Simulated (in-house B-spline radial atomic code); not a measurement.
# Ts⁷¹⁺: starting-point dependence of G0W0 and RPA

Aim: see how far the highest quasi-particle level and the RPA correlation energy of Ts⁷¹⁺ depend on the orbitals that they are built on.

The numbers are computed with an in-house B-spline radial atomic code, version 1 (RPA, second order, AC-SOSEX and G0W0 (contour deformation) on a non-relativistic mean field, all electrons; no spin-orbit coupling, Breit or QED terms), except any that are marked as measured or tabulated.

## Step 1: Starting point

- element: tennessine (Z = 117)
- charge: +71
- electrons: 46
- configuration: [Kr] 4d10 (taken from the isoelectronic series)
- Hamiltonian: non-relativistic, point nucleus
- starts: Hartree-Fock, PBE, PBE0, CAM-B3LYP, BHandHLYP

The outer shells:

Ts71+
```
[Kr] core
4d [↑↓][↑↓][↑↓][↑↓][↑↓]
```

## Step 2: Hartree-Fock start

Settings, as recorded:

```ini
Z = 117
electrons = 46.0
configuration = [Kr] 4d10
hamiltonian = nr
method = hf
lmax = 9
spin_polarised = False
box_radius = 1.62
intervals = 48
```

The run is started by

```sh
$ python run_gw.py task.json out
```

task.json lists these runs, among others, and the program works through them in turn.

Main fields of the result record, rounded:

```text
{
  "status": "converged",
  "energies [hartree]": {
    "mean_field": -41152.77297,
    "exx_total": -41152.77297,
    "exchange": -457.8343721,
    "rpa": -4.1554602,
    "rpa_summed": -4.0824114,
    "direct_second_order": -4.3852869,
    "second_order_exchange": 1.1636212,
    "sosex": 1.1325697
  },
  "rpa_by_multipole [hartree]": [-0.55348, -1.70754, -0.697688, -0.514142, -0.2715, -0.180055, -0.0838252, -0.0458569, -0.0189032, -0.00733608, -0.00176144, -0.000323932],
  "polarisability [bohr^3: independent particles, RPA]": [0.00960703, 0.00705343],
  "gap [hartree]": 18.98459,
  "levels [hartree]": [
    {"name": "4d", "occ": 1, "e": -203.3844, "sx": -8.263268, "vxc": -8.263268, "sc": -0.005683851, "z": 0.9938091, "qp": -203.3943, "tail": -0.00419128},
    {"name": "4p", "occ": 1, "e": -216.1984, "sx": -9.150367, "vxc": -9.150367, "sc": 0.5584914, "z": 0.9529107, "qp": -215.6434, "tail": -0.00342911},
    {"name": "4s", "occ": 1, "e": -223.2604, "sx": -9.553026, "vxc": -9.553026, "sc": 0.5572679, "z": 0.9675783, "qp": -222.7063, "tail": -0.003209609},
    {"name": "3d", "occ": 1, "e": -419.8526, "sx": -17.13739, "vxc": -17.13739, "sc": 0.4205014, "z": 0.9823616, "qp": -419.4357, "tail": -0.003616953},
    {"name": "4f", "occ": 0, "e": -184.3998, "sx": -4.144792, "vxc": -4.144792, "sc": -0.167623, "z": 0.9961973, "qp": -184.5731, "tail": -0.00565999}
  ]
}
```

Run time: 1.2 s. Hardware: 1 thread, shared host.

In the record, exx_total is the Hartree-Fock functional on the start's orbitals, rpa_summed the RPA energy up to lmax and rpa the same with the tail beyond it, gap the smallest same-spin excitation energy of the start. For a level, e is the start's value, sx and sc the exchange and correlation self-energies, vxc the start's own term, z the quasi-particle weight, and qp = e + sx − vxc + sc + tail. Deeper levels of weight under 0.85 meet poles of the self-energy and are not shown.

G0W0 moves 4d down by 0.269 eV, to -5534.64 eV.

The largest part of the RPA energy comes from multipole 1 (42 % of the sum).

## Step 3: PBE start

Changes to the settings of step 2:

```diff
@@ -4,3 +4,3 @@
 hamiltonian = nr
-method = hf
+method = pbe,pbe
 lmax = 9
```

From the record:

```text
{
  "status": "converged",
  "energies [hartree]": {
    "mean_field": -41154.10891,
    "exx_total": -41152.75125,
    "exchange": -457.7892031,
    "rpa": -4.3463732,
    "rpa_summed": -4.2728215,
    "direct_second_order": -4.6385471,
    "second_order_exchange": 1.2197293,
    "sosex": 1.180669
  },
  "rpa_by_multipole [hartree]": [-0.567461, -1.82816, -0.71955, -0.534003, -0.277959, -0.185957, -0.0849092, -0.0462901, -0.0190521, -0.00738655, -0.00177249, -0.000325823],
  "polarisability [bohr^3: independent particles, RPA]": [0.0117525, 0.00805862],
  "gap [hartree]": 14.84035,
  "levels [hartree]": [
    {"name": "4d", "occ": 1, "e": -201.4683, "sx": -8.286375, "vxc": -6.379342, "sc": 0.00602125, "z": 0.9915925, "qp": -203.3736, "tail": -0.004215541},
    {"name": "4s", "occ": 1, "e": -219.8271, "sx": -9.540002, "vxc": -6.123226, "sc": 0.9143755, "z": 0.9075683, "qp": -222.3325, "tail": -0.003030965},
    {"name": "3d", "occ": 1, "e": -414.8142, "sx": -17.12323, "vxc": -12.10476, "sc": 0.4380033, "z": 0.9832523, "qp": -419.3983, "tail": -0.003638326},
    {"name": "4f", "occ": 0, "e": -186.628, "sx": -4.170558, "vxc": -6.420771, "sc": -0.1739226, "z": 0.99526, "qp": -184.5574, "tail": -0.005709607}
  ]
}
```

Wall time 1.1 s (1 thread, shared host).

The 4d level moves from -5482.23 to -5534.08 eV (weight 0.99).

## Step 4: PBE0 start

Changes to the settings of step 3:

```diff
@@ -4,3 +4,3 @@
 hamiltonian = nr
-method = pbe,pbe
+method = pbe0
 lmax = 9
```

From the record:

```text
{
  "status": "converged",
  "energies [hartree]": {
    "mean_field": -41154.52238,
    "exx_total": -41152.76093,
    "exchange": -457.8026334,
    "rpa": -4.293661,
    "rpa_summed": -4.220234,
    "direct_second_order": -4.5667259,
    "second_order_exchange": 1.2039709,
    "sosex": 1.1673549
  },
  "rpa_by_multipole [hartree]": [-0.563847, -1.79407, -0.713799, -0.528598, -0.276282, -0.184334, -0.0846366, -0.046182, -0.0190151, -0.00737405, -0.00176976, -0.000325357],
  "polarisability [bohr^3: independent particles, RPA]": [0.0111128, 0.00777392],
  "gap [hartree]": 15.87977,
  "levels [hartree]": [
    {"name": "4d", "occ": 1, "e": -201.9701, "sx": -8.280633, "vxc": -6.873616, "sc": 0.002350612, "z": 0.9922704, "qp": -203.379, "tail": -0.004210272},
    {"name": "4p", "occ": 1, "e": -214.0274, "sx": -9.150507, "vxc": -6.989887, "sc": 0.8933147, "z": 0.8707004, "qp": -215.2979, "tail": -0.003154825},
    {"name": "4s", "occ": 1, "e": -220.7084, "sx": -9.543684, "vxc": -7.004405, "sc": 0.7823402, "z": 0.9330427, "qp": -222.4684, "tail": -0.003111289},
    {"name": "4f", "occ": 0, "e": -186.0903, "sx": -4.164142, "vxc": -5.870271, "sc": -0.1723593, "z": 0.995536, "qp": -184.5622, "tail": -0.005697649}
  ]
}
```

It took 1.2 s on 1 thread, shared host.

Highest level 4d: -5495.89 eV in the start, -5534.22 eV after G0W0, weight 0.99.

## Step 5: CAM-B3LYP start

Changes to the settings of step 4:

```diff
@@ -4,3 +4,3 @@
 hamiltonian = nr
-method = pbe0
+method = camb3lyp
 lmax = 9
```

From the record:

```text
{
  "status": "converged",
  "energies [hartree]": {
    "mean_field": -41156.09827,
    "exx_total": -41152.75746,
    "exchange": -457.8046227,
    "rpa": -4.2992683,
    "rpa_summed": -4.2258287,
    "direct_second_order": -4.5738739,
    "second_order_exchange": 1.2055693,
    "sosex": 1.1687508
  },
  "rpa_by_multipole [hartree]": [-0.564621, -1.79716, -0.714539, -0.529182, -0.276488, -0.184488, -0.0846685, -0.0461941, -0.0190191, -0.00737532, -0.00177001, -0.000325395],
  "polarisability [bohr^3: independent particles, RPA]": [0.0111584, 0.00779438],
  "gap [hartree]": 15.7892,
  "levels [hartree]": [
    {"name": "4d", "occ": 1, "e": -201.9248, "sx": -8.282561, "vxc": -6.831233, "sc": 0.002889602, "z": 0.9922066, "qp": -203.3775, "tail": -0.004210411},
    {"name": "4p", "occ": 1, "e": -213.9135, "sx": -9.149926, "vxc": -6.876846, "sc": 0.9103315, "z": 0.8654499, "qp": -215.2794, "tail": -0.00313581},
    {"name": "4s", "occ": 1, "e": -220.5589, "sx": -9.54165, "vxc": -6.854624, "sc": 0.7948978, "z": 0.9307457, "qp": -222.4541, "tail": -0.00310338},
    {"name": "3d", "occ": 1, "e": -415.8844, "sx": -17.1261, "vxc": -13.17774, "sc": 0.4129694, "z": 0.9450367, "qp": -419.4233, "tail": -0.003536865},
    {"name": "4f", "occ": 0, "e": -186.1356, "sx": -4.16603, "vxc": -5.919614, "sc": -0.1727814, "z": 0.9955109, "qp": -184.5605, "tail": -0.005699311}
  ]
}
```

Wall time 1.7 s (1 thread, shared host).

G0W0 moves 4d down by 39.5 eV, to -5534.18 eV.

## Step 6: BHandHLYP start

Changes to the settings of step 5:

```diff
@@ -4,3 +4,3 @@
 hamiltonian = nr
-method = camb3lyp
+method = bhandhlyp
 lmax = 9
```

From the record:

```text
{
  "status": "converged",
  "energies [hartree]": {
    "mean_field": -41155.64354,
    "exx_total": -41152.76695,
    "exchange": -457.8152556,
    "rpa": -4.2449063,
    "rpa_summed": -4.1716107,
    "direct_second_order": -4.5016421,
    "second_order_exchange": 1.1895603,
    "sosex": 1.15504
  },
  "rpa_by_multipole [hartree]": [-0.560482, -1.76306, -0.708261, -0.52351, -0.274635, -0.182809, -0.0843579, -0.0460699, -0.0189764, -0.00736085, -0.00176686, -0.000324856],
  "polarisability [bohr^3: independent particles, RPA]": [0.010555, 0.00751635],
  "gap [hartree]": 16.90858,
  "levels [hartree]": [
    {"name": "4d", "occ": 1, "e": -202.4489, "sx": -8.275051, "vxc": -7.344415, "sc": -0.0006460312, "z": 0.9928491, "qp": -203.3844, "tail": -0.004203691},
    {"name": "4p", "occ": 1, "e": -214.7526, "sx": -9.150058, "vxc": -7.711255, "sc": 0.740099, "z": 0.9132958, "qp": -215.4546, "tail": -0.003277865},
    {"name": "4s", "occ": 1, "e": -221.5568, "sx": -9.546036, "vxc": -7.851164, "sc": 0.6874915, "z": 0.9490408, "qp": -222.5674, "tail": -0.003144145},
    {"name": "4f", "occ": 0, "e": -185.5403, "sx": -4.157868, "vxc": -5.307778, "sc": -0.1708933, "z": 0.9957778, "qp": -184.567, "tail": -0.005684876}
  ]
}
```

Wall time 1.2 s (1 thread, shared host).

G0W0 moves 4d down by 25.5 eV, to -5534.37 eV.

## Step 7: All runs in one table

```
       start  level  mean field (eV)  G0W0 (eV)  weight  RPA (hartree)  RPA+SOSEX (hartree)  α, direct RPA (bohr³)   time
Hartree-Fock     4d         -5534.37   -5534.64   0.994       -4.15546             -3.02289               0.007053  1.2 s
         PBE     4d         -5482.23   -5534.08   0.992       -4.34637             -3.16570               0.008059  1.1 s
        PBE0     4d         -5495.89   -5534.22   0.992       -4.29366             -3.12631               0.007774  1.2 s
   CAM-B3LYP     4d         -5494.65   -5534.18   0.992       -4.29927             -3.13052               0.007794  1.7 s
   BHandHLYP     4d         -5508.92   -5534.37   0.993       -4.24491             -3.08987               0.007516  1.2 s
```

Times are single runs on a shared host.

## Step 8: Outcome

| quantity | value |
| --- | --- |
| highest level, mean field (range over the runs) | -5534.37 to -5482.23 eV |
| highest level, G0W0 (range over the runs) | -5534.64 to -5534.08 eV |
| RPA correlation energy | -4.346 to -4.155 hartree |
| RPA+SOSEX | -3.1657 to -3.0229 hartree |

What this shows: G0W0 turns a spread of 52.1 eV among the starts into one of 0.56 eV, 1.1 % of it. Without exact exchange the level is bound too weakly, and G0W0 lowers it by 52 eV. RPA gives the most correlation on PBE and the least on Hartree-Fock (4.4 % apart); over the runs it loosely follows the gap of the start, as smaller excitation energies give more correlation. For so heavy an element the non-relativistic levels are a model, not the real atom's.
